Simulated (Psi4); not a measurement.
# TPSSh/cc-pVDZ run of BNH3F3 (SMILES [NH3+][B-](F)(F)F)

Aim: the vertical singlet–triplet gap of BNH3F3 at TPSSh/cc-pVDZ, from 2 runs. 

The results are computed with Psi4 1.11.

2 further runs of the same task are left out: 2 set aside as unsound or not needed.

**1. The structure to begin with**

BNH3F3 has 8 atoms, charge 0, and is taken as a singlet. SMILES: `[NH3+][B-](F)(F)F`. The coordinates come from a PBE0-D4/def2-TZVP relaxation.

Bond lengths: N1–B2 1.674 Å, B2–F3 1.368 Å, B2–F4 1.368 Å, B2–F5 1.368 Å, N1–H6 1.015 Å, N1–H7 1.015 Å, N1–H8 1.015 Å. Some angles: N1–B2–F3 104.1°, N1–B2–F4 104.1°, N1–B2–F5 104.1°, F3–B2–F4 114.2°, F3–B2–F5 114.2°, F4–B2–F5 114.2°, B2–N1–H6 110.1°, B2–N1–H7 110.1°, B2–N1–H8 110.1°, H6–N1–H7 108.9°.

**2. A single-point energy at TPSSh/cc-pVDZ**

File run.py:

```python
import psi4

psi4.set_memory(1600000000)
psi4.set_num_threads(1)
psi4.core.set_output_file('run.log', False)

molecule = psi4.geometry("""
N     -0.94826457    -0.09902165     1.22019616
B      1.00438944     0.07313240    -1.26252602
F      2.87446241    -1.62592036    -0.71450545
F     -0.47507715    -0.58978352    -3.27659613
F      1.78314557     2.53846910    -1.28387993
H     -2.41941636     1.10983615     0.98643704
H     -0.01190527     0.36774070     2.82835309
H     -1.63329029    -1.88235619     1.39707452
units au
symmetry c1
no_reorient
no_com
""")

psi4.set_options({
    'basis': 'cc-pVDZ',
    'puream': True,
    'e_convergence': 1e-09,
    'd_convergence': 1e-08,
    'scf_type': 'pk',
    'dft_radial_points': 99,
    'dft_spherical_points': 590,
})

result, w = psi4.energy("tpssh", molecule=molecule, return_wfn=True)
psi4.oeprop(w, "WIBERG_LOWDIN_INDICES", "MAYER_INDICES", "DIPOLE")
print('E =', round(result, 9))
```

Launch:

```console
$ python run.py
```

run.log:

```text
[...]
  Running in c1 symmetry.
[...]
  Nuclear repulsion =  191.439123136867011
[...]
  Multiplicity = 1
[...]
  Nalpha       = 21
  Nbeta        = 21
[...]
    Number of basis functions: 85
[...]
   @RKS iter   1:  -380.92052378594235   -4.06513e-01   9.45966e-03 DIIS/ADIIS
[...]
   @RKS iter  10:  -381.15506919835281   -7.38964e-13   9.77527e-09 DIIS
[...]
    Orbital Energies [Eh]
    ---------------------
    Doubly Occupied:
       1A    -24.559733     2A    -24.559707     3A    -24.559699
       4A    -14.354455     5A     -6.788664     6A     -1.155595
       7A     -1.113776     8A     -1.113749     9A     -0.946795
      10A     -0.550961    11A     -0.550947    12A     -0.528156
      13A     -0.466023    14A     -0.446923    15A     -0.446910
      16A     -0.357585    17A     -0.357582    18A     -0.335454
      19A     -0.335439    20A     -0.330328    21A     -0.312417
[...]
  @RKS Final Energy:  -381.15506919835281
   => Energetics <=
    Nuclear Repulsion Energy =            191.4391231368670105
    One-Electron Energy =                -909.8334455690527420
    Two-Electron Energy =                 376.7434659523817118
    DFT Exchange-Correlation Energy =     -39.5042127185487857
    Empirical Dispersion Energy =           0.0000000000000000
    VV10 Nonlocal Energy =                  0.0000000000000000
    Total Energy =                       -381.1550691983528054
[...]
 Multipole Moments:
 ------------------------------------------------------------------------------------
     Multipole            Electronic (a.u.)      Nuclear  (a.u.)        Total (a.u.)
 ------------------------------------------------------------------------------------
 L = 1.  Multiply by 2.5417464519 to convert [e a0] to [Debye]
 Dipole X            :        -33.4592804           31.9622608           -1.4970196
 Dipole Y            :         -2.3047995            2.1726181           -0.1321814
 Dipole Z            :         41.9380044          -40.0342259            1.9037785
 Magnitude           :                                                    2.4254716
[...]
```

Standard output:

```text
E = -381.155069198
```

Wall time 38 s (1 thread of Intel Xeon Platinum 8488C (Sapphire Rapids), shared host); peak memory 1.1 GiB.

**3. The triplet at the same level**

File bf3h3n.xyz:

```xyz
8
BF3H3N
N     -0.501800    -0.052400     0.645700
B      0.531500     0.038700    -0.668100
F      1.521100    -0.860400    -0.378100
F     -0.251400    -0.312100    -1.733900
F      0.943600     1.343300    -0.679400
H     -1.280300     0.587300     0.522000
H     -0.006300     0.194600     1.496700
H     -0.864300    -0.996100     0.739300
```

File calc.py:

```python
import psi4

psi4.set_memory('1600 MB')
psi4.set_num_threads(1)
psi4.core.set_output_file('psi4.out', False)

with open('bf3h3n.xyz') as f:
    atoms = ''.join(f.readlines()[2:])
mol = psi4.geometry('0 3\n' + atoms + 'symmetry c1\nno_reorient\nno_com')

psi4.set_options({
    'basis': 'cc-pVDZ',
    'reference': 'uks',
    'puream': True,
    'e_convergence': 1e-09,
    'd_convergence': 1e-08,
    'scf_type': 'pk',
    'dft_radial_points': 99,
    'dft_spherical_points': 590,
    'maxiter': 200,
})

energy_value, wavefunction = psi4.energy("tpssh", return_wfn=True)
print('E =', round(energy_value, 9))
```

Launch:

```console
$ python calc.py
```

psi4.out:

```text
[...]
  Running in c1 symmetry.
[...]
  Nuclear repulsion =  191.439123084637203
[...]
  Multiplicity = 3
[...]
  Nalpha       = 22
  Nbeta        = 20
[...]
    Number of basis functions: 85
[...]
   @UKS iter   1:  -380.58237178192496   -6.83608e-02   8.39882e-03 ADIIS/DIIS
[...]
   @UKS iter  15:  -380.83057189638635   -6.87805e-12   6.75180e-09 DIIS
[...]
   @S^2 Observed:                2.004910108E+00
[...]
    Orbital Energies [Eh]
    ---------------------
    Alpha Occupied:
       1A    -24.670776     2A    -24.670761     3A    -24.670750
       4A    -14.405015     5A     -6.881485     6A     -1.258304
       7A     -1.217409     8A     -1.217403     9A     -0.996456
      10A     -0.622029    11A     -0.586634    12A     -0.586619
      13A     -0.559073    14A     -0.536749    15A     -0.536742
      16A     -0.458880    17A     -0.458879    18A     -0.438449
      19A     -0.433437    20A     -0.433434    21A     -0.407872
      22A     -0.046273
    Alpha Virtual:
      23A      0.045785    24A      0.045804    25A      0.125526
[...]
  @UKS Final Energy:  -380.83057189638635
   => Energetics <=
    Nuclear Repulsion Energy =            191.4391230846372025
    One-Electron Energy =                -906.2573874907545814
    Two-Electron Energy =                 373.3049229315995490
    DFT Exchange-Correlation Energy =     -39.3172304218685582
    Empirical Dispersion Energy =           0.0000000000000000
    VV10 Nonlocal Energy =                  0.0000000000000000
    Total Energy =                       -380.8305718963863455
[...]
 Multipole Moments:
 ------------------------------------------------------------------------------------
     Multipole            Electronic (a.u.)      Nuclear  (a.u.)        Total (a.u.)
 ------------------------------------------------------------------------------------
 L = 1.  Multiply by 2.5417464519 to convert [e a0] to [Debye]
 Dipole X            :        -31.9584305           31.9622608            0.0038303
 Dipole Y            :         -2.1719936            2.1726181            0.0006245
 Dipole Z            :         40.0288684          -40.0342259           -0.0053576
 Magnitude           :                                                    0.0066155
[...]
```

On the terminal:

```text
E = -380.830571896
```

Wall time 83 s (1 thread of Intel Xeon Platinum 8488C (Sapphire Rapids), shared host); peak memory 1.1 GiB.

**4. Results**

Level: TPSSh/cc-pVDZ.

```
                                        quantity          value
                           singlet: total energy  -381.15507 Eh
                          singlet: dipole moment         6.16 D
                            singlet: HOMO energy       -8.50 eV
                            singlet: LUMO energy        0.21 eV
                          singlet: HOMO–LUMO gap        8.71 eV
                           triplet: total energy  -380.83057 Eh
                          triplet: dipole moment         0.02 D
     triplet: HOMO energy (highest over α and β)       -1.26 eV
                                   triplet: ⟨S²⟩          2.005
vertical energy of the triplet above the singlet       8.830 eV
```

What this shows: At this shape the triplet lies 8.83 eV (852 kJ/mol) above the singlet.
